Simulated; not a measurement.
# CaRu: what a guessed cell relaxes into, part 3 of 4

Aim: relax a trial structure of CaRu and see where it ends.

DFT PBE, scalar-relativistic, plane waves, PAW. Earlier steps stand in the parts before.

### 4 Spin check on a coarse mesh

input.yaml reads:

```yaml
crystal:
  lattice:
    - [3.1289053093, 0.0, 0.0]
    - [-1.5644526547, 2.7097114839, 0.0]
    - [0.0, 0.0, 4.6165690457]
  atoms:
    - { symbol: Ca, position: [0.3333333333, 0.6666666667, 0.0] }
    - { symbol: Ru, position: [0.6666666667, 0.3333333333, 0.5], spin: 1.0 }
basis:
  ecutwfc: 420
kpoints:
  mp_grid: { grid: [6, 6, 4] }
hamiltonian:
  xc: pbe
scf:
  occupations: { method: gaussian, width: 0.1 }
  lower_state_search: "off"
output:
  forces: true
  stress: true
  eigenvalues: true
  populations: true
magnetization:
  spin_polarized: true
```

Launch:

```sh
> dft run input.yaml --threads 1 --pin off --max-ram 2048MiB --backend cpu --events-out ev --progress --plain --runs-dir out
```

What it wrote, shortened:

```text
[...]
SCF converged after 15 iterations
Magnetization: 0.3004 μB (13.1502 up, 12.8498 down)
Absolute magnetization: 0.3468 μB (∫|ρ↑−ρ↓|, with the PAW one-centre terms)
Spin contamination: 0.0024 ħ² per cell (⟨S²⟩ above its minimum at these occupations)
Per-site moments (μB) at R_I (Å): [(-0.005393471551956058, 1.2090913951839097), (0.30626815281635317, 1.2090913951839097)]
Free energy (F): -7694.282520 eV
[...]
  P = ⅓ Tr σ = 0.0626 GPa (0.626 kbar)
--- Band table (eV; the first three rows and the last of 42) ---
  k-point 0 ↑: bands = ["-58.4834", "-28.4716", "-28.4716", "-28.3781", "-26.9330", "-7.8610", "-7.6380", "-7.6380", "8.2354", "10.5529", "12.3103", "12.3103", "13.1949", "13.1949", "15.5326", "16.0632", "17.0975", "17.0975"]
[...]
--- Löwdin populations: 2 sites ---
  site symbol       q [e]    m [muB]
     0     Ca      8.6702    -0.0091
     1     Ru     16.8048     0.3242
  spilling = 0.020190 (of n_electrons = 26.000000)
```

Wall time 4 s (1 thread of Intel Xeon Platinum 8375C at 2.90GHz (Ice Lake), shared host); peak memory 0.35 GiB.

Site by site:

```
atom  moment in the atom's sphere (μB)  Löwdin electrons
 Ca1                             -0.01              8.67
 Ru2                              0.31             16.80
```

The Löwdin counts miss 0.52 of the 26 electrons, which the atomic orbitals do not span, so they are no charges.

The same cell is solved with trial moments on Ru. The largest site moment that stays is 0.31 μB and the cell's total 0.30 μB. The workflow keeps spin only above 0.25 μB on a site, so spin is kept from here on.

### 5 Final relaxation

The end of the coarse run is made exact in the group found at a tolerance of 0.06 Å and reduced to its primitive cell.

input.yaml reads:

```yaml
crystal:
  lattice:
    - [3.1289053093, 0.0, 0.0]
    - [-1.5644526547, 2.7097114839, 0.0]
    - [0.0, 0.0, 4.6165690457]
  atoms:
    - { symbol: Ca, position: [0.3333333333, 0.6666666667, 0.0] }
    - { symbol: Ru, position: [0.6666666667, 0.3333333333, 0.5], spin: 0.34 }
basis:
  ecutwfc: 420
kpoints:
  mp_grid: { grid: [24, 24, 12] }
hamiltonian:
  xc: pbe
scf:
  occupations: { method: gaussian, width: 0.1 }
output:
  forces: true
  stress: true
  eigenvalues: true
  populations: true
magnetization:
  spin_polarized: true
relax:
  adjacent_minimum: "off"
  f_tol: 0.01
  max_steps: 80
  cell: { stress_tol: 0.05 }
```

Launch:

```sh
> dft run input.yaml --threads 1 --pin off --max-ram 2048MiB --backend cpu --events-out ev --progress --plain --runs-dir out
```

What it wrote:

```text
Warning: RAYON_NUM_THREADS=1 ignored (pool sized by the plan → 1); use --threads N
[... 9 set-up lines as earlier in the session ...]
Crystal: 2 atoms, lattice volume = 39.141 Å³
Basis set: ecut = 420 eV, 759 PW (Γ), exchange–correlation on 48×48×64 points (8 copies of the dense FFT grid, shifted against one another)
Bands: 18, of which v1, the nominal top of the filled ones, is band 13 counted from 1 (12 counted from 0)
[... 1 set-up line as earlier in the session ...]
Space group: P-6m2 (ITA 187), of the structure as read, at distance tolerance 3.4e-5 Å
Magnetic group: BNS 187.209 (UNI 1439), of the structure as read, at distance tolerance 3.4e-5 Å
k-points: 427 of 6912 (time reversal used)
[... 5 set-up lines as earlier in the session ...]
Initial density: superposition of atomic densities (chi_scale 0.1, normalization cell, long waves kept (reshape's long-wave potential 0.00 eV rms))
Starting moments: Σ|m| = 0.34 μB on 1 of 2 sites
[... 2 set-up lines as earlier in the session ...]
SCF iter   1: F=—  HF=-7697.436855 eV  |F-HF|=—  |Δ(HF+E_count)|=         —  Δρ=1.08e-1 (↑1.08e-1 ↓1.04e-1)  dr2=4.01e1  dr2_m=3.34e-3  M=0.289 μB ∫|m|=0.308 μB  β_m=0.30  ethr=3.10e-3  ⟨swp⟩=7.2  Hψ=100372  notcnv=0
Mixer restart at iter 1: flushing history
preconditioner: auto → none  [metal: Δε(μ)=0.003 eV  Ē_g=3.741 eV  σ=0.100 eV  W_gap=0.02  n_scr=8 (ndim 8)  ℏωp=18.8 eV  f_vac=0.000  D(μ)=2.81/eV (n_scr^D=34)  sad-step TF]
SCF iter   2: F=—  HF=-7695.424285 eV  |F-HF|=—  |Δ(HF+E_count)|=    2.01e0  Δρ=5.01e-2 (↑5.01e-2 ↓4.93e-2)  dr2=9.97e0  dr2_m=4.40e-3  M=0.305 μB ∫|m|=0.321 μB  β_m=0.43  ethr=3.10e-3  ⟨swp⟩=2.6  Hψ=37640  notcnv=0  defer=483
SCF iter   3: F=—  HF=-7693.633515 eV  |F-HF|=—  |Δ(HF+E_count)|=    1.79e0  Δρ=1.61e-2 (↑1.61e-2 ↓1.33e-2)  dr2=2.91e-1  dr2_m=2.58e-3  M=0.321 μB ∫|m|=0.340 μB  β_m=0.51  ethr=3.10e-3  ⟨swp⟩=3.9  Hψ=39206  notcnv=0  defer=484
SCF iter   4: F=—  HF=-7694.104404 eV  |F-HF|=—  |Δ(HF+E_count)|=         —  Δρ=1.00e-2 (↑1.00e-2 ↓4.72e-3)  dr2=1.78e-1  dr2_m=5.67e-3  M=0.395 μB ∫|m|=0.429 μB  β_m=0.51  ethr=1.12e-3  ⟨swp⟩=2.3  Hψ=33701  notcnv=0  defer=504
Mixer restart at iter 4: flushing history
SCF iter   5: F=—  HF=-7694.269038 eV  |F-HF|=—  |Δ(HF+E_count)|=   1.65e-1  Δρ=7.75e-3 (↑6.06e-3 ↓7.75e-3)  dr2=1.42e-1  dr2_m=5.85e-4  M=0.379 μB ∫|m|=0.415 μB  β_m=0.40  ethr=6.86e-4  ⟨swp⟩=3.3  Hψ=27324  notcnv=0  defer=507
SCF iter   6: F=—  HF=-7694.218386 eV  |F-HF|=—  |Δ(HF+E_count)|=   5.07e-2  Δρ=2.95e-3 (↑2.95e-3 ↓1.02e-3)  dr2=9.82e-3  dr2_m=4.57e-4  M=0.374 μB ∫|m|=0.412 μB  β_m=0.42  ethr=5.45e-4  ⟨swp⟩=2.1  Hψ=26843  notcnv=0  defer=537
SCF iter   7: F=—  HF=-7694.241712 eV  |F-HF|=—  |Δ(HF+E_count)|=   2.33e-2  Δρ=1.55e-3 (↑1.55e-3 ↓9.32e-4)  dr2=4.87e-3  dr2_m=4.30e-5  M=0.365 μB ∫|m|=0.407 μB  β_m=0.61  ethr=3.78e-5  ⟨swp⟩=2.0  Hψ=20491  notcnv=0  defer=537
SCF iter   8: F=—  HF=-7694.252121 eV  |F-HF|=—  |Δ(HF+E_count)|=   1.04e-2  Δρ=7.44e-4 (↑3.39e-4 ↓7.44e-4)  dr2=7.72e-4  dr2_m=2.61e-5  M=0.354 μB ∫|m|=0.399 μB  β_m=0.80  ethr=1.87e-5  ⟨swp⟩=2.0  Hψ=19677  notcnv=0  defer=539
SCF iter   9: F=—  HF=-7694.252843 eV  |F-HF|=—  |Δ(HF+E_count)|=   7.22e-4  Δρ=1.92e-4 (↑8.38e-5 ↓1.92e-4)  dr2=2.23e-5  dr2_m=4.99e-6  M=0.348 μB ∫|m|=0.394 μB  β_m=0.82  ethr=2.97e-6  ⟨swp⟩=2.0  Hψ=19804  notcnv=0  defer=540
SCF iter  10: F=—  HF=-7694.252850 eV  |F-HF|=—  |Δ(HF+E_count)|=   7.13e-6  Δρ=9.97e-5 (↑2.53e-5 ↓9.97e-5)  dr2=8.36e-6  dr2_m=7.28e-7  M=0.346 μB ∫|m|=0.392 μB  β_m=0.86  ethr=8.59e-8  ⟨swp⟩=2.4  Hψ=24617  notcnv=0  defer=540
SCF iter  11: F=—  HF=-7694.252852 eV  |F-HF|=—  |Δ(HF+E_count)|=   2.36e-6  Δρ=9.15e-6 (↑9.15e-6 ↓3.85e-6)  dr2=2.58e-8  dr2_m=1.40e-8  M=0.345 μB ∫|m|=0.391 μB  β_m=0.93  ethr=3.22e-8  ⟨swp⟩=2.0  Hψ=19817  notcnv=0  defer=540
SCF iter  12: F=—  HF=-7694.252852 eV  |F-HF|=—  |Δ(HF+E_count)|=   3.32e-8  Δρ=2.30e-6 (↑2.11e-6 ↓2.30e-6)  dr2=7.16e-10  dr2_m=1.57e-9  M=0.345 μB ∫|m|=0.391 μB  β_m=0.96  ethr=9.91e-11  ⟨swp⟩=2.0  Hψ=26676  notcnv=0  defer=540
SCF iter  13: F=-7694.252852 eV  HF=-7694.252852 eV  |F-HF|=7.33e-9  |Δ(HF+E_count)|=   3.45e-9  Δρ=2.04e-6 (↑9.16e-7 ↓2.04e-6)  dr2=8.30e-9  dr2_m=1.26e-10  M=0.345 μB ∫|m|=0.391 μB  ethr=2.76e-12  ⟨swp⟩=4.5  Hψ=63262  notcnv=0
SCF 1 converged in 13 iterations: F = -7694.252852 eV  dr2 = 8.30e-9
relax step   1: F+E_penalty+E_count = -7694.25285238 eV  Δ(F+E_penalty+E_count) = +0.000e0 eV  max|allowed force component| = 5.551e-17 eV/Å  Δτ_max = 0.0000 Å  P = +0.182 GPa  Ω = 39.141 Å³  (13 SCF iters, dr2 threshold 1.00e-7 eV, accepted)
Crystal: 2 atoms, lattice volume = 39.326 Å³
[... 1 set-up line as earlier in the session ...]
Starting moments: Σ|m| = 0.34 μB on 1 of 2 sites; this step starts from the density that it was given
[... 1 set-up line as earlier in the session ...]
iter 1 solved again at ethr=1.50e-6 eV; its pass at ethr=3.10e-3 eV (dr2=3.90e-4 eV) is discarded
SCF iter   1: F=—  HF=-7694.253008 eV  |F-HF|=—  |Δ(HF+E_count)|=         —  Δρ=3.55e-4 (↑3.55e-4 ↓2.86e-4)  dr2=3.18e-4  dr2_m=1.36e-6  M=0.346 μB ∫|m|=0.392 μB  β_m=0.65  ethr=1.50e-6  ⟨swp⟩=2.0  Hψ=87276  notcnv=0
preconditioner: auto → none  [metal: Δε(μ)=0.004 eV  Ē_g=11.893 eV  σ=0.100 eV  W_gap=0.02  n_scr=2 (ndim 8)  ℏωp=23.7 eV  f_vac=0.000  D(μ)=2.39/eV (n_scr^D=22)]
SCF iter   2: F=—  HF=-7694.253062 eV  |F-HF|=—  |Δ(HF+E_count)|=   5.42e-5  Δρ=4.56e-4 (↑4.56e-4 ↓3.04e-4)  dr2=3.17e-4  dr2_m=7.48e-6  M=0.342 μB ∫|m|=0.389 μB  β_m=0.32  ethr=1.22e-6  ⟨swp⟩=2.0  Hψ=25861  notcnv=0
SCF iter   3: F=—  HF=-7694.252985 eV  |F-HF|=—  |Δ(HF+E_count)|=   7.69e-5  Δρ=1.26e-4 (↑1.01e-4 ↓1.26e-4)  dr2=6.07e-6  dr2_m=1.65e-6  M=0.344 μB ∫|m|=0.390 μB  β_m=0.64  ethr=1.22e-6  ⟨swp⟩=2.0  Hψ=19705  notcnv=0
SCF iter   4: F=—  HF=-7694.252990 eV  |F-HF|=—  |Δ(HF+E_count)|=   4.80e-6  Δρ=3.89e-5 (↑3.89e-5 ↓2.62e-5)  dr2=2.14e-7  dr2_m=3.33e-7  M=0.343 μB ∫|m|=0.389 μB  β_m=0.68  ethr=2.33e-8  ⟨swp⟩=2.0  Hψ=26525  notcnv=0
SCF iter   5: F=—  HF=-7694.252990 eV  |F-HF|=—  |Δ(HF+E_count)|=   2.57e-8  Δρ=2.34e-5 (↑1.61e-5 ↓2.34e-5)  dr2=3.81e-8  dr2_m=1.34e-7  M=0.342 μB ∫|m|=0.388 μB  β_m=0.79  ethr=8.23e-10  ⟨swp⟩=2.0  Hψ=25752  notcnv=0
SCF iter   6: F=—  HF=-7694.252990 eV  |F-HF|=—  |Δ(HF+E_count)|=   8.65e-8  Δρ=1.12e-5 (↑6.13e-6 ↓1.12e-5)  dr2=2.24e-7  dr2_m=4.09e-9  M=0.342 μB ∫|m|=0.388 μB  β_m=0.71  ethr=1.46e-10  ⟨swp⟩=2.0  Hψ=26656  notcnv=0
iter 7 did not close the SCF: its close was put off for a magnetic moment that had not settled (scf_convergence_deferred on its scf_iter line)
SCF iter   7: F=-7694.252990 eV  HF=-7694.252990 eV  |F-HF|=5.73e-8  |Δ(HF+E_count)|=   2.26e-8  Δρ=6.21e-6 (↑3.44e-6 ↓6.21e-6)  dr2=6.54e-8  dr2_m=8.09e-10  M=0.342 μB ∫|m|=0.388 μB  β_m=0.85  ethr=1.46e-10  ⟨swp⟩=2.0  Hψ=47262  notcnv=0
SCF iter   8: F=-7694.252990 eV  HF=-7694.252990 eV  |F-HF|=1.50e-9  |Δ(HF+E_count)|=   7.24e-9  Δρ=1.02e-6 (↑4.49e-7 ↓1.02e-6)  dr2=1.69e-9  dr2_m=3.73e-11  M=0.342 μB ∫|m|=0.388 μB  ethr=1.46e-10  ⟨swp⟩=1.8  Hψ=42434  notcnv=0
SCF 2 converged in 8 iterations: F = -7694.252990 eV  dr2 = 1.69e-9
relax step   2: F+E_penalty+E_count = -7694.25299014 eV  Δ(F+E_penalty+E_count) = -1.378e-4 eV  max|allowed force component| = 1.203e-16 eV/Å  Δτ_max = 0.0000 Å  P = -0.101 GPa  Ω = 39.326 Å³  energy of the carried Pulay correction = -3.728e-5 eV  (8 SCF iters, dr2 threshold 2.00e-7 eV, accepted)
Crystal: 2 atoms, lattice volume = 39.265 Å³
iter 1 solved again at ethr=1.79e-7 eV; its pass at ethr=3.10e-3 eV (dr2=4.66e-5 eV) is discarded
SCF iter   1: F=—  HF=-7694.253031 eV  |F-HF|=—  |Δ(HF+E_count)|=         —  Δρ=1.51e-4 (↑1.51e-4 ↓7.87e-5)  dr2=4.42e-5  dr2_m=6.96e-7  M=0.341 μB ∫|m|=0.387 μB  β_m=0.65  ethr=1.79e-7  ⟨swp⟩=2.6  Hψ=84194  notcnv=0
preconditioner: auto → none  [metal: Δε(μ)=0.003 eV  Ē_g=11.896 eV  σ=0.100 eV  W_gap=0.02  n_scr=2 (ndim 8)  ℏωp=23.7 eV  f_vac=0.000  D(μ)=2.39/eV (n_scr^D=22)]
SCF iter   2: F=—  HF=-7694.253025 eV  |F-HF|=—  |Δ(HF+E_count)|=   5.12e-6  Δρ=1.61e-4 (↑1.61e-4 ↓1.23e-4)  dr2=5.16e-5  dr2_m=4.41e-7  M=0.342 μB ∫|m|=0.388 μB  β_m=0.29  ethr=1.70e-7  ⟨swp⟩=2.0  Hψ=25838  notcnv=0
SCF iter   3: F=—  HF=-7694.253019 eV  |F-HF|=—  |Δ(HF+E_count)|=   6.87e-6  Δρ=2.91e-5 (↑2.73e-5 ↓2.91e-5)  dr2=6.27e-7  dr2_m=2.68e-8  M=0.342 μB ∫|m|=0.387 μB  β_m=0.57  ethr=1.70e-7  ⟨swp⟩=2.0  Hψ=19708  notcnv=0
SCF iter   4: F=—  HF=-7694.253019 eV  |F-HF|=—  |Δ(HF+E_count)|=   6.95e-7  Δρ=7.97e-6 (↑4.25e-6 ↓7.97e-6)  dr2=3.22e-8  dr2_m=6.66e-9  M=0.341 μB ∫|m|=0.387 μB  β_m=0.55  ethr=2.41e-9  ⟨swp⟩=2.0  Hψ=26560  notcnv=0
SCF iter   5: F=—  HF=-7694.253019 eV  |F-HF|=—  |Δ(HF+E_count)|=   1.31e-7  Δρ=5.49e-6 (↑2.35e-6 ↓5.49e-6)  dr2=1.62e-8  dr2_m=4.25e-9  M=0.341 μB ∫|m|=0.387 μB  β_m=0.78  ethr=1.24e-10  ⟨swp⟩=2.0  Hψ=20036  notcnv=0
SCF iter   6: F=—  HF=-7694.253020 eV  |F-HF|=—  |Δ(HF+E_count)|=   1.36e-7  Δρ=3.42e-6 (↑9.32e-7 ↓3.42e-6)  dr2=5.95e-9  dr2_m=1.25e-9  M=0.341 μB ∫|m|=0.387 μB  β_m=0.83  ethr=6.22e-11  ⟨swp⟩=2.8  Hψ=26208  notcnv=0
iter 7 did not close the SCF: its close was put off for a magnetic moment that had not settled (scf_convergence_deferred on its scf_iter line)
SCF iter   7: F=-7694.253020 eV  HF=-7694.253020 eV  |F-HF|=1.54e-9  |Δ(HF+E_count)|=   1.83e-8  Δρ=1.73e-6 (↑4.62e-7 ↓1.73e-6)  dr2=1.94e-9  dr2_m=2.82e-10  M=0.341 μB ∫|m|=0.387 μB  β_m=0.91  ethr=2.29e-11  ⟨swp⟩=2.0  Hψ=54728  notcnv=0
SCF iter   8: F=-7694.253020 eV  HF=-7694.253020 eV  |F-HF|=9.49e-9  |Δ(HF+E_count)|=   1.26e-9  Δρ=1.90e-6 (↑1.58e-6 ↓1.90e-6)  dr2=1.05e-8  dr2_m=1.62e-11  M=0.341 μB ∫|m|=0.387 μB  ethr=7.47e-12  ⟨swp⟩=1.8  Hψ=45085  notcnv=0
SCF 3 converged in 8 iterations: F = -7694.253020 eV  dr2 = 1.05e-8
relax step   3: F+E_penalty+E_count = -7694.25301960 eV  Δ(F+E_penalty+E_count) = -2.945e-5 eV  max|allowed force component| = 7.401e-17 eV/Å  Δτ_max = 0.0000 Å  P = +0.009 GPa  Ω = 39.265 Å³  energy of the carried Pulay correction = -2.677e-5 eV  (8 SCF iters, dr2 threshold 2.99e-8 eV, accepted)
[... 1 set-up line as earlier in the session ...]
iter 1 solved again at ethr=1.79e-6 eV; its pass at ethr=3.10e-3 eV (dr2=4.65e-4 eV) is discarded
SCF iter   1: F=—  HF=-7694.253045 eV  |F-HF|=—  |Δ(HF+E_count)|=         —  Δρ=6.23e-6 (↑6.23e-6 ↓5.25e-6)  dr2=1.17e-8  dr2_m=2.08e-10  M=0.341 μB ∫|m|=0.387 μB  β_m=0.65  ethr=1.79e-6  ⟨swp⟩=2.1  Hψ=126871  notcnv=0
eigensolver tolerance schedule: the retry pair's looser diagonalisation over-reported the residual by 39883.27 of it (diagonalisation noise at an unbounded share of the residual, at the tolerance the schedule requests for it); recorded, not acted on — ethr = c·dr2/N_el stays at c = 1.0e-1
preconditioner: auto → none  [metal: Δε(μ)=0.003 eV  Ē_g=11.896 eV  σ=0.100 eV  W_gap=0.01  n_scr=2 (ndim 8)  ℏωp=23.7 eV  f_vac=0.000  D(μ)=2.39/eV (n_scr^D=22)]
SCF iter   2: F=—  HF=-7694.253046 eV  |F-HF|=—  |Δ(HF+E_count)|=   3.87e-7  Δρ=2.94e-6 (↑2.94e-6 ↓2.47e-6)  dr2=1.17e-8  dr2_m=4.42e-11  M=0.341 μB ∫|m|=0.387 μB  β_m=0.35  ethr=4.49e-11  ⟨swp⟩=3.0  Hψ=33558  notcnv=0
SCF iter   3: F=—  HF=-7694.253046 eV  |F-HF|=—  |Δ(HF+E_count)|=   6.98e-9  Δρ=2.44e-6 (↑2.44e-6 ↓2.06e-6)  dr2=7.08e-10  dr2_m=4.12e-11  M=0.341 μB ∫|m|=0.387 μB  β_m=0.55  ethr=4.48e-11  ⟨swp⟩=2.0  Hψ=19708  notcnv=0
SCF iter   4: F=—  HF=-7694.253046 eV  |F-HF|=—  |Δ(HF+E_count)|=   1.98e-8  Δρ=3.91e-7 (↑2.49e-7 ↓3.91e-7)  dr2=4.42e-11  dr2_m=1.55e-11  M=0.341 μB ∫|m|=0.387 μB  β_m=0.58  ethr=2.72e-12  ⟨swp⟩=2.0  Hψ=24930  notcnv=0
SCF iter   5: F=—  HF=-7694.253046 eV  |F-HF|=—  |Δ(HF+E_count)|=  1.95e-10  Δρ=1.89e-7 (↑1.42e-7 ↓1.89e-7)  dr2=1.95e-12  dr2_m=7.89e-12  M=0.341 μB ∫|m|=0.387 μB  β_m=0.79  ethr=1.00e-12  ⟨swp⟩=1.4  Hψ=16111  notcnv=0
SCF iter   6: F=-7694.253046 eV  HF=-7694.253046 eV  |F-HF|=2.73e-12  |Δ(HF+E_count)|=  2.27e-11  Δρ=7.57e-8 (↑2.17e-8 ↓7.57e-8)  dr2=4.98e-12  dr2_m=4.68e-13  M=0.341 μB ∫|m|=0.387 μB  ethr=1.00e-12  ⟨swp⟩=3.6  Hψ=57970  notcnv=0
SCF 4 converged in 6 iterations: F = -7694.253046 eV  dr2 = 4.98e-12
relax step   4: F+E_penalty+E_count = -7694.25304573 eV  Δ(F+E_penalty+E_count) = -2.613e-5 eV  max|allowed force component| = 5.551e-17 eV/Å  Δτ_max = 0.0000 Å  P = +0.008 GPa  Ω = 39.265 Å³  stress off target by 1.82e-2 GPa  SCF on the basis re-selected at this cell (its energy is not comparable with the rows above)  (6 SCF iters)
basis re-selected at this cell: Δ(F+E_penalty+E_count) = -2.613e-5 eV, ΔP = -0.001 GPa vs the last step (what re-selecting the basis moved, of the pressure what is left beyond the Pulay correction that the steps carried, after the strain that the cell walked since its last selection, with what the two solves' SCF thresholds leave and, on support functions, any second-order correction that the steps lacked; it is no measure of the basis error at this ecutwfc). This SCF's stress stands 1.82e-2 GPa from its target on what of the cell is left free (relax.cell.stress_tol is 5.00e-2 GPa) and its largest allowed force component is 5.55e-17 eV/Å (relax.f_tol is 1.00e-2 eV/Å): within both
SCF converged after 6 iterations
Magnetization: 0.3413 μB (13.1706 up, 12.8294 down)
Absolute magnetization: 0.3870 μB (∫|ρ↑−ρ↓|, with the PAW one-centre terms)
Spin contamination: 0.0077 ħ² per cell (⟨S²⟩ above its minimum at these occupations)
Per-site moments (μB) at R_I (Å): [(-0.0076186861141358956, 1.2089184569704203), (0.34619274472847594, 1.2089184569704203)]
Free energy (F): -7694.253046 eV
Harris-Foulkes:  -7694.253046 eV  (|F-HF|=2.73e-12)
Internal energy: -7694.241108 eV  (E = F + TS)
E sigma→0 (E₀):  -7694.247077 eV
Entropy (-TS):   -0.011938 eV (-5.969 meV/atom)
Fermi energy:    13.167633 eV
--- Per-component energies (eV) ---
  E_band       = -272.111925
  E_kinetic    = 796.223016
  E_local      = -2396.382497  (includes V_loc(G=0)·N_el)
  E_nonlocal   = 410.298277
  E_hartree    = 808.077589
  E_xc         = -327.411076
  E_vxc        = -409.817999  (∫ρ·V_xc dr)
  E_paw        = -4320.594897  (= ΣΔE_a)
  E_vpaw       = -288.587621  (= ΣTr[D̂ρ^β])
  E_aug_tail   = -0.000183  (compensation charges beyond the density's cutoff)
  E_ewald      = -2664.451338
  E_smearing   = -0.011938  (= −TS)
  E_closure    = 0.000000  (closes the sum)
  Σ components = -7694.253046   (vs F -7694.253046, Δ=0.00e0)
--- Forces (eV/Å), atoms counted from 1 ---
  atom   1  Ca     0.00000000     0.00000000    -0.00000000
  atom   2  Ru    -0.00000000    -0.00000000     0.00000000
  max |Σ_I F_I| component: 5.55e-17 eV/Å
--- Stress (GPa, compression-positive) ---
        0.002587       0.000000       0.000000
       -0.000000       0.002587       0.000000
        0.000000       0.000000       0.018156
  P = ⅓ Tr σ = 0.0078 GPa (0.078 kbar)
--- Band table (eV; the first three rows and the last of 854) ---
  k-point 0 ↑: bands = ["-58.5557", "-28.5529", "-28.5529", "-28.4432", "-26.9601", "-7.8952", "-7.6721", "-7.6721", "8.1833", "10.4951", "12.2238", "12.2238", "13.1149", "13.1149", "15.5153", "16.0396", "17.0665", "17.0665"]
  k-point 1 ↑: bands = ["-58.5557", "-28.5529", "-28.5529", "-28.4451", "-26.9578", "-7.8993", "-7.6722", "-7.6722", "8.2478", "10.5127", "12.2155", "12.2155", "13.1099", "13.1099", "15.1626", "16.2169", "17.0938", "17.0938"]
  k-point 2 ↑: bands = ["-58.5557", "-28.5529", "-28.5529", "-28.4501", "-26.9515", "-7.9104", "-7.6723", "-7.6723", "8.4355", "10.5625", "12.1943", "12.1943", "13.0941", "13.0941", "14.5166", "16.3833", "17.1737", "17.1737"]
  k-point 426 ↓: bands = ["-58.2969", "-28.4310", "-28.4286", "-28.1202", "-26.7991", "-8.3041", "-8.3005", "-7.7502", "11.7926", "11.8231", "11.8244", "12.0470", "12.1819", "14.9780", "15.8158", "16.2309", "16.3178", "19.4562"]
--- Relaxed structure (3 steps of the walk, 3 accepted, 1 SCFs on fresh bases) ---
  F+E_penalty+E_count = -7694.25304573 eV   max|allowed force component| = 5.551e-17 eV/Å   (the final SCF, on the basis selected at the relaxed cell)
  cell:  # Å, volume = 39.2651 Å³
    - [3.1365725775400173, 2.893830002197272e-11, 3.8795787568052264e-31]
    - [-1.56828628879507, 2.716351532948822, 3.588333280012427e-20]
    - [8.205180716024636e-33, 6.113487891500032e-20, 4.608560236004488]
  atoms:
    - { symbol: Ca, position: [0.3333333333333332, 0.6666666666666665, 4.980334465563868e-34] }
    - { symbol: Ru, position: [0.6666666666666666, 0.33333333333333326, 0.5] }
--- Löwdin populations: 2 sites ---
  site symbol       q [e]    m [muB]
     0     Ca      8.6956    -0.0110
     1     Ru     16.7868     0.3676
  spilling = 0.019907 (of n_electrons = 26.000000)
```

Run time: 3.2 min. Hardware: 1 thread of Intel Xeon Platinum 8375C at 2.90GHz (Ice Lake), shared host; peak memory 0.9 GiB.

Relaxation path:

| step | E - E(step 1) (eV/cell) | largest force component (eV/Å) | pressure (GPa) | volume (Å³) |
| --- | --- | --- | --- | --- |
| 1 | 0.0000 | 0.0000 | 0.18 | 39.14 |
| 2 | -0.0001 | 0.0000 | -0.10 | 39.33 |
| 3 | -0.0002 | 0.0000 | 0.01 | 39.27 |
| 4 | -0.0002 | 0.0000 | 0.01 | 39.27 |

Step 1 is the start. Step 4 repeats the geometry before it on a plane-wave basis chosen anew for that cell, so its energy need not be comparable with the rows above.

|  | before | after | change |
| --- | --- | --- | --- |
| a (Å) | 3.129 | 3.137 | +0.2 % |
| b (Å) | 3.129 | 3.137 | +0.2 % |
| c (Å) | 4.617 | 4.609 | -0.2 % |
| volume (Å³/atom) | 19.57 | 19.63 | +0.3 % |
| shortest distance (Å) | 2.931 | 2.931 | 0.0 % |
| space group (0.01 Å) | P-6m2 | P-6m2 | same |

Forces and stress were held to the start's 12 operations: a distortion of lower symmetry was not tested.

Per atom:

```csv
atom,moment in the atom's sphere (μB),Löwdin electrons
Ca1,-0.01,8.70
Ru2,0.35,16.79
```

The Löwdin counts miss 0.52 of the 26 electrons, which the atomic orbitals do not span, so they are no charges.

(Part 3 of 4 ends here.)
